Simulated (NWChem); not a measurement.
# CBr3F; SMILES BrC(F)(Br)Br

```xyz
5

F      0.0000     0.0000     1.7635
C      0.0000     0.0000     0.4392
Br     0.0261    -1.8354    -0.1763
Br     1.5765     0.9404    -0.1763
Br    -1.6026     0.8951    -0.1763
```
Atoms are numbered in this order, from 1.

Computed with NWChem. Geometry: optimised at PBE0/def2-SVP.

For level B3LYP/3-21G:

- highest occupied level (eV) = -7.59

### Question
Estimate the same quantities for level B3LYP/aug-cc-pVTZ.

### Answer
The highest occupied level (eV) is -8.06.
